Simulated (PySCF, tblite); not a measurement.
# C4H9BS2: geometry, infrared bands and NMR shifts

Wanted: the infrared bands and NMR shifts of C4H9BS2 (`BC=C(SC)SC`), by calculation.

The runs use tblite 0.8.0 and PySCF 2.14.0, with density-fitted response routines of our own; the level of theory stands in each step. All values are computed, except where a source is named. Atoms are numbered from 0 throughout.

### 1 The molecule as given

16 atoms, charge 0, multiplicity 1; geometry from: force field or distance geometry start.

Bonds of the start (Å): B0–C1 1.55, C1–C2 1.34, C2–S3 1.79, S3–C4 1.79, C2–S5 1.80, S5–C6 1.80, B0–H7 1.20, B0–H8 1.20, C1–H9 1.08, C4–H10 1.10, C4–H11 1.12, C4–H12 1.10, C6–H13 1.11, C6–H14 1.12, C6–H15 1.13.

### 2 Relaxing the molecule with GFN2-xTB

Job settings and geometry (Å):

```
{"job": {"kind": "relax", "xc": "GFN2-xTB", "basis": "xTB"}, "charge": 0, "multiplicity": 1}
B     -0.956300    -2.571700     0.491000
C     -1.113200    -1.048900     0.268600
C      0.005900    -0.311700     0.232100
S      1.633000    -1.047300     0.399400
C      2.950800     0.155300     0.312300
S     -0.050000     1.467600    -0.018300
C     -1.713900     2.124100    -0.187300
H     -0.871700    -2.935300     1.633800
H     -1.307000    -3.404400    -0.292800
H     -2.079100    -0.577100     0.171900
H      3.232300     0.461100    -0.711200
H      2.613600     1.099700     0.816400
H      3.825000    -0.268400     0.838000
H     -1.632300     3.232800    -0.123900
H     -2.130000     1.879000    -1.192600
H     -2.414900     1.754100     0.618400
```

Started as:

```sh
> OMP_NUM_THREADS=1 python probes_run.py task.json out
```

One launch serves the whole session: the jobs run in the order shown.

Log:

```text
step      E/eV     max force
  0    -566.02693    1.924
  1    -566.21963    1.096
  2    -566.29663    0.647
  3    -566.33167    0.625
  4    -566.37318    0.361
  5    -566.38684    0.250
  6    -566.39639    0.257
  7    -566.41103    0.308
  8    -566.42929    0.440
  9    -566.45024    0.463
 10    -566.46813    0.304
 11    -566.48131    0.252
 12    -566.49183    0.226
 13    -566.50443    0.333
 14    -566.51999    0.337
 15    -566.53636    0.379
 16    -566.55198    0.391
 17    -566.56721    0.303
 18    -566.58165    0.332
 19    -566.59695    0.318
 20    -566.61228    0.317
 21    -566.62745    0.366
 22    -566.64449    0.347
 23    -566.66265    0.389
 24    -566.67821    0.301
 25    -566.69020    0.303
 26    -566.69989    0.240
 27    -566.70287    0.451
 28    -566.71711    0.341
 29    -566.72692    0.243
 30    -566.74112    0.342
 31    -566.75240    0.381
 32    -566.76682    0.350
 33    -566.78083    0.218
 34    -566.78597    0.269
 35    -566.78934    0.128
 36    -566.79107    0.085
 37    -566.79322    0.101
 38    -566.79415    0.112
 39    -566.79532    0.083
 40    -566.79579    0.058
 41    -566.79622    0.038
 42    -566.79666    0.040
 43    -566.79707    0.043
 44    -566.79736    0.041
 45    -566.79766    0.044
 46    -566.79803    0.045
 47    -566.79846    0.049
 48    -566.79884    0.048
 49    -566.79913    0.053
 50    -566.79936    0.047
 51    -566.79963    0.043
 52    -566.79997    0.058
 53    -566.80032    0.053
 54    -566.80069    0.059
 55    -566.80115    0.057
 56    -566.80185    0.068
 57    -566.80271    0.065
 58    -566.80333    0.044
 59    -566.80365    0.041
 60    -566.80388    0.042
 61    -566.80410    0.039
 62    -566.80434    0.036
 63    -566.80455    0.042
 64    -566.80475    0.055
 65    -566.80498    0.044
 66    -566.80527    0.043
 67    -566.80555    0.039
 68    -566.80578    0.049
 69    -566.80599    0.056
 70    -566.80624    0.052
 71    -566.80651    0.036
 72    -566.80677    0.045
 73    -566.80704    0.051
 74    -566.80732    0.038
 75    -566.80754    0.029
 76    -566.80772    0.028
 77    -566.80792    0.043
 78    -566.80817    0.054
 79    -566.80844    0.055
 80    -566.80863    0.036
 81    -566.80872    0.021
 82    -566.80879    0.026
 83    -566.80884    0.021
 84    -566.80893    0.014
 85    -566.80897    0.016
 86    -566.80903    0.020
 87    -566.80910    0.023
 88    -566.80924    0.029
 89    -566.80943    0.027
 90    -566.80964    0.026
 91    -566.80979    0.028
 92    -566.80987    0.024
 93    -566.80994    0.021
 94    -566.81004    0.025
 95    -566.81016    0.023
 96    -566.81026    0.021
 97    -566.81030    0.015
 98    -566.81032    0.011
 99    -566.81034    0.010
100    -566.81036    0.010
```

The steps of the relaxation: (not every step is listed)

```
step  energy from step 0 (eV)  largest force (eV/Å)
   0                   0.0000                1.9242
   1                  -0.1927                1.0961
   2                  -0.2697                0.6471
   3                  -0.3047                0.6249
   4                  -0.3463                0.3614
   5                  -0.3599                0.2503
   6                  -0.3695                0.2571
   7                  -0.3841                0.3080
   8                  -0.4024                0.4398
  16                  -0.5250                0.3906
  24                  -0.6513                0.3015
  32                  -0.7399                0.3502
  40                  -0.7689                0.0579
  48                  -0.7719                0.0481
  56                  -0.7749                0.0677
  64                  -0.7778                0.0546
  72                  -0.7798                0.0451
  80                  -0.7817                0.0358
  88                  -0.7823                0.0286
  95                  -0.7832                0.0227
  96                  -0.7833                0.0210
  97                  -0.7834                0.0152
  98                  -0.7834                0.0109
  99                  -0.7834                0.0099
 100                  -0.7834                0.0100
```

Distances of close pairs at the start and the end, largest changes first:

```
  bond  before (Å)  after (Å)  change (Å)
C6–H15       1.130      1.086      -0.044
C4–H11       1.122      1.085      -0.037
 C2–S3       1.793      1.757      -0.036
 S3–C4       1.786      1.820      +0.033
 C2–S5       1.798      1.765      -0.033
 B0–H7       1.202      1.170      -0.032
C6–H14       1.115      1.086      -0.029
C6–H13       1.114      1.086      -0.027
```

The end geometry stands in the next job.

### 3 Infrared spectrum with GFN2-xTB

Job settings and geometry (Å):

```
{"job": {"kind": "ir", "xc": "GFN2-xTB", "basis": "xTB"}, "charge": 0, "multiplicity": 1}
B     -1.160825    -2.523897     0.489688
C     -1.067408    -1.030385     0.220329
C      0.073908    -0.302420     0.202286
S      1.639186    -1.061205     0.452767
C      2.821263     0.322123     0.463635
S      0.155431     1.436998    -0.084030
C     -1.575587     1.941588    -0.254093
H     -0.199912    -3.144665     0.734462
H     -2.211061    -3.039942     0.455839
H     -1.981596    -0.483081     0.028294
H      2.831676     0.818464    -0.501637
H      2.569831     1.023046     1.253198
H      3.787000    -0.132745     0.660211
H     -1.545623     3.019787    -0.381883
H     -2.017336     1.475650    -1.130577
H     -2.126546     1.689627     0.647586
```

Log:

```text
mode    cm-1     km/mol
  1      33.3      4.99
  2      53.7      0.20
  3     140.5      1.82
  4     189.4      1.39
  5     193.1      0.00
  6     201.6      1.89
  7     215.7      0.04
  8     233.0      0.18
  9     254.3      1.56
 10     309.4      2.14
 11     402.3      0.38
 12     472.0      3.34
 13     566.2     20.10
 14     722.8      3.03
 15     734.9     16.92
 16     788.3     37.91
 17     803.1     13.54
 18     835.7    117.44
 19     891.1     56.45
 20     932.0      0.41
 21     936.2      1.37
 22     946.0      1.36
 23     954.8      7.96
 24    1059.8     19.04
 25    1216.3    118.98
 26    1284.4     21.26
 27    1313.0      3.64
 28    1316.3      4.40
 29    1437.9     14.13
 30    1442.1     11.02
 31    1446.5      6.88
 32    1448.9      6.06
 33    1506.8    388.06
 34    2627.3    182.89
 35    2660.3    147.53
 36    3025.0      1.26
 37    3033.5      5.12
 38    3037.1      3.15
 39    3042.9      3.70
 40    3051.3     12.18
 41    3054.5     25.41
 42    3057.6      3.31
```

The strongest bands and the atoms that carry them (share of the mass-weighted mode):

```
cm⁻¹  km/mol                               atoms
 788    37.9  H9 43 %, H7 26 %, H8 16 %, B0 12 %
 836   117.4  H9 38 %, H8 19 %, C1 16 %, B0 15 %
 891    56.5           C2 39 %, H8 21 %, B0 14 %
1216   119.0  H8 31 %, B0 29 %, H7 22 %, H9 13 %
1507   388.1                    C1 53 %, C2 43 %
2627   182.9                    H8 59 %, H7 37 %
2660   147.5           H7 56 %, H8 33 %, B0 11 %
3054    25.4                   H9 65 %, H13 27 %
```

### 4 Shielding tensors: PBE0/pcSseg-1

Settings changed since step 3:

```diff
@@ -1,2 +1,2 @@
-{"job": {"kind": "ir", "xc": "GFN2-xTB", "basis": "xTB"}, "charge": 0, "multiplicity": 1}
+{"job": {"kind": "nmr", "xc": "PBE0", "basis": "pcSseg-1"}, "charge": 0, "multiplicity": 1}
 B     -1.160825    -2.523897     0.489688
```

Method: GIAO PBE0/pcSseg-1 NMR shielding, non-relativistic, gas phase.

Log:

```text
coarse grid: 14264 points
cycle   1  E = -978.3605790051  dE =  6.721e-01  |g| = 4.400e-01  |ddm| = 3.706e+00
cycle   2  E = -978.2716332556  dE =  8.895e-02  |g| = 7.179e-01  |ddm| = 1.197e+00
cycle   3  E = -978.4148786853  dE = -1.432e-01  |g| = 1.046e-01  |ddm| = 8.501e-01
cycle   4  E = -978.4177424929  dE = -2.864e-03  |g| = 3.325e-02  |ddm| = 1.504e-01
cycle   5  E = -978.4179750562  dE = -2.326e-04  |g| = 1.635e-02  |ddm| = 5.433e-02
cycle   6  E = -978.4180479777  dE = -7.292e-05  |g| = 3.022e-03  |ddm| = 2.229e-02
cycle   7  E = -978.4180499537  dE = -1.976e-06  |g| = 1.171e-03  |ddm| = 3.629e-03
final grid: 127880 points
cycle   8  E = -978.4642908690  dE = -3.407e-05  |g| = 1.074e-02  |ddm| = 3.410e-02
cycle   9  E = -978.4642704585  dE =  2.041e-05  |g| = 1.388e-02  |ddm| = 2.274e-02
cycle  10  E = -978.4643194463  dE = -4.899e-05  |g| = 1.321e-03  |ddm| = 1.477e-02
cycle  11  E = -978.4643199348  dE = -4.885e-07  |g| = 2.878e-04  |ddm| = 1.952e-03
cycle  12  E = -978.4643199561  dE = -2.135e-08  |g| = 8.161e-05  |ddm| = 3.802e-04
cycle  13  E = -978.4643199578  dE = -1.642e-09  |g| = 2.982e-05  |ddm| = 1.247e-04
cycle  14  E = -978.4643199580  dE = -2.092e-10  |g| = 1.012e-05  |ddm| = 3.886e-05
converged SCF energy = -978.4643199580

GIAO shielding tensors (ppm)
atom      isotropic    diamagn.    paramagn.     s11        s22        s33       span
  0 B       44.813     192.646    -147.834     -4.103      2.280    136.261    140.364
  1 C       60.399     251.851    -191.453    -54.718     54.695    181.219    235.936
  2 C       -2.998     265.691    -268.690    -92.981    -32.003    115.989    208.970
  3 S      414.854    1056.983    -642.128    196.500    396.611    651.452    454.952
  4 C      167.646     253.135     -85.489    157.885    163.556    181.498     23.613
  5 S      430.086    1059.258    -629.172    255.955    400.289    634.014    378.059
  6 C      165.896     252.550     -86.654    154.756    160.419    182.511     27.755
  7 H       24.790      30.577      -5.787     18.497     25.557     30.317     11.820
  8 H       25.520      29.582      -4.062     21.667     27.242     27.651      5.984
  9 H       25.227      33.834      -8.608     21.597     22.860     31.223      9.627
 10 H       29.020      31.133      -2.113     24.006     27.991     35.062     11.056
 11 H       29.005      31.002      -1.997     24.067     28.001     34.947     10.880
 12 H       29.654      28.341       1.313     24.543     26.621     37.798     13.254
 13 H       29.426      28.957       0.468     24.305     26.834     37.138     12.833
 14 H       29.233      31.117      -1.884     24.431     26.618     36.651     12.220
 15 H       29.303      30.959      -1.656     24.591     26.823     36.494     11.903
```

Run time: 34 s. Hardware: 1 thread of Arm Neoverse V2, shared host; peak memory 0.81 GiB.

Shifts follow as δ = σ(reference) − σ, with reference shieldings (ppm) from runs at the same level and on the same kind of geometry: ¹H TMS 31.72, ¹³C TMS 186.9, ¹¹B BF3·OEt2 100.1, ³³S CS2 504. The references are single molecules in the gas phase. Atoms listed in one row are averaged.

```
        atoms                              environment  σ (ppm)  δ (ppm)  δ scaled to CDCl3
           C2          fully substituted alkene carbon     -3.0    189.9              174.6
           C1                                alkene CH     60.4    126.5              121.6
           C6                methyl carbon bonded to S    165.9     21.0               14.2
           C4                methyl carbon bonded to S    167.6     19.3               12.5
       H7, H8          hydrogen on a boron bonded to C    25.16     6.56                  –
           H9                 hydrogen on an alkene CH    25.23     6.49               6.22
H10, H11, H12  hydrogen on a methyl carbon bonded to S    29.23     2.49               2.45
H13, H14, H15  hydrogen on a methyl carbon bonded to S    29.32     2.40               2.36
           B0                   boron bonded to C, 2 H     44.8     55.3                  –
           S3                           sulfide sulfur      415       89                  –
           S5                           sulfide sulfur      430       74                  –
```

The scaled column applies a straight-line fit of computed shieldings to shifts measured in CDCl3, with any fitted terms for Cl, Br or S neighbours (root-mean-square error 0.16 ppm for H, 1.9 ppm for C).

Charges from the same density, by scheme (e):

```
atoms  Mulliken    IAO  Hirshfeld  ESP fit
   B0      0.19  -0.04       0.08     0.20
   C1     -0.28  -0.35      -0.18    -0.25
   C2     -0.38  -0.16       0.00     0.01
   S3      0.12   0.21       0.07    -0.04
   C4     -0.41  -0.52      -0.12    -0.34
   S5      0.09   0.19       0.07    -0.01
   C6     -0.39  -0.51      -0.11    -0.50
```

Mayer bond orders: B0–C1 1.15, C1–C2 1.58, C2–S3 1.09, S3–C4 1.00, C2–S5 1.07, S5–C6 1.01.

Orbitals, density, ELF and potential are computed afterwards from the orbital file.

Frontier orbitals at PBE0/pcSseg-1, with the share of their density that lies nearest to each atom:

```
orbital  energy (eV)                                  lies on
   HOMO        -6.43                S3 33 %; C1 31 %; S5 10 %
   LUMO        -1.70  B0 32 %; C2 27 %; S3, S5 about 8 % each
```

ELF in a plane through or near 12 of the atoms.

Values, 10 rows by 14 columns:
```
0.00 0.00 0.00 0.00 0.00 0.00 0.00 0.00 0.00 0.00 0.00 0.00 0.00 0.00
0.00 0.00 0.00 0.00 0.00 0.00 0.02 0.52 0.08 0.05 0.02 0.00 0.00 0.00
0.00 0.00 0.00 0.00 0.03 0.06 0.23 1.00 0.80 1.00 1.00 0.07 0.00 0.00
0.00 0.00 0.00 0.01 0.55 0.93 0.36 0.35 0.21 0.72 0.84 0.02 0.00 0.00
0.00 0.00 0.98 0.91 0.58 0.60 0.84 0.80 0.90 0.81 0.11 0.00 0.00 0.00
0.00 0.01 0.57 0.58 0.22 0.08 0.53 0.73 0.06 0.56 0.08 0.00 0.00 0.00
0.00 0.00 0.01 0.09 0.13 0.44 0.20 0.22 0.63 0.62 0.07 0.00 0.00 0.00
0.00 0.00 0.00 0.00 0.00 0.37 0.67 0.15 0.93 0.48 0.04 0.00 0.00 0.00
0.00 0.00 0.00 0.00 0.00 0.00 0.00 0.09 0.98 0.61 0.00 0.00 0.00 0.00
0.00 0.00 0.00 0.00 0.00 0.00 0.00 0.00 0.00 0.00 0.00 0.00 0.00 0.00
```
The map spans 12.8 Å across and 11.5 Å up, centred on the molecule. Atoms in the plane (x, y in Å): B0 (1.3, 2.5), C1 (1.1, 1.0), C2 (-0.1, 0.3), S3 (-1.6, 1.2), C4 (-2.8, -0.1), S5 (-0.2, -1.5), C6 (1.5, -2.1), H7 (0.4, 3.2), H8 (2.4, 2.9), H9 (2.0, 0.3), H12 (-3.8, 0.4), H13 (1.4, -3.2).

log10 of the density (e/Å³) in the same plane.

Values, 10 rows by 14 columns:
```
-4.0 -4.0 -4.0 -4.0 -4.0 -4.0 -4.0 -3.9 -3.9 -4.0 -4.0 -4.0 -4.0 -4.0
-4.0 -4.0 -4.0 -4.0 -4.0 -3.7 -2.8 -2.1 -2.2 -2.4 -2.7 -3.6 -4.0 -4.0
-4.0 -4.0 -4.0 -3.5 -2.5 -2.0 -1.5  0.1 -0.3 -0.2 -0.9 -2.6 -3.9 -4.0
-4.0 -4.0 -3.2 -2.2 -1.0 -0.2 -0.8 -0.6  0.4 -0.4 -1.2 -2.7 -4.0 -4.0
-4.0 -2.9 -1.3 -0.4 -0.3  1.6  0.1  0.1  1.6 -0.3 -1.7 -3.5 -4.0 -4.0
-4.0 -2.9 -1.4 -0.1  0.4 -0.9 -0.3  0.0 -0.9 -0.8 -1.9 -3.6 -4.0 -4.0
-4.0 -3.8 -2.6 -1.5 -1.2 -0.9  0.3  0.3  0.0 -0.3 -1.6 -3.3 -4.0 -4.0
-4.0 -4.0 -4.0 -3.3 -2.8 -1.6 -0.9 -0.8  0.2 -0.5 -1.9 -3.4 -4.0 -4.0
-4.0 -4.0 -4.0 -4.0 -4.0 -3.6 -3.0 -2.1 -1.3 -1.8 -3.0 -4.0 -4.0 -4.0
-4.0 -4.0 -4.0 -4.0 -4.0 -4.0 -4.0 -4.0 -3.7 -3.9 -4.0 -4.0 -4.0 -4.0
```
The map spans 12.8 Å across and 11.5 Å up, centred on the molecule. Atoms in the plane (x, y in Å): B0 (1.3, 2.5), C1 (1.1, 1.0), C2 (-0.1, 0.3), S3 (-1.6, 1.2), C4 (-2.8, -0.1), S5 (-0.2, -1.5), C6 (1.5, -2.1), H7 (0.4, 3.2), H8 (2.4, 2.9), H9 (2.0, 0.3), H12 (-3.8, 0.4), H13 (1.4, -3.2).

On the surface of density 0.002 e/bohr³ the electrostatic potential runs from -0.83 V near S3 to 1.22 V near H13.

### 5 What came out

```
                                                              quantity                         value
                             strongest single infrared mode (GFN2-xTB)         1507 cm⁻¹, 388 km/mol
                                          zero-point energy (GFN2-xTB)                 74.2 kcal/mol
                                ¹³C shifts against TMS (PBE0/pcSseg-1)  189.9, 126.5, 21.0, 19.3 ppm
¹H shifts against TMS (PBE0/pcSseg-1, means over atoms taken as alike)    6.56, 6.49, 2.49, 2.40 ppm
                           ¹¹B shifts against BF3·OEt2 (PBE0/pcSseg-1)                      55.3 ppm
                                ³³S shifts against CS2 (PBE0/pcSseg-1)                    89, 74 ppm
                                 surface potential, least and greatest            -0.83 V and 1.22 V
```

What this shows: The optimisation took 100 steps and gained 0.783 eV; among the close pairs (by a distance rule), C6–H15 changed most, from 1.130 to 1.086 Å. No mode is imaginary among the 42: a minimum at this level. The strongest single mode, at 1507 cm⁻¹, moves mainly C1 and C2. Unscaled tight-binding wavenumbers are off by several per cent, some by more. Its intensities can rank the bands wrongly. At PBE0/pcSseg-1: The largest span, 455 ppm, is at S3, where the paramagnetic term is -642 ppm. At PBE0/pcSseg-1, counted by nearest atom on the grid, the HOMO lies on S3 33 %; C1 31 %, the LUMO on B0 32 %; C2 27 %.
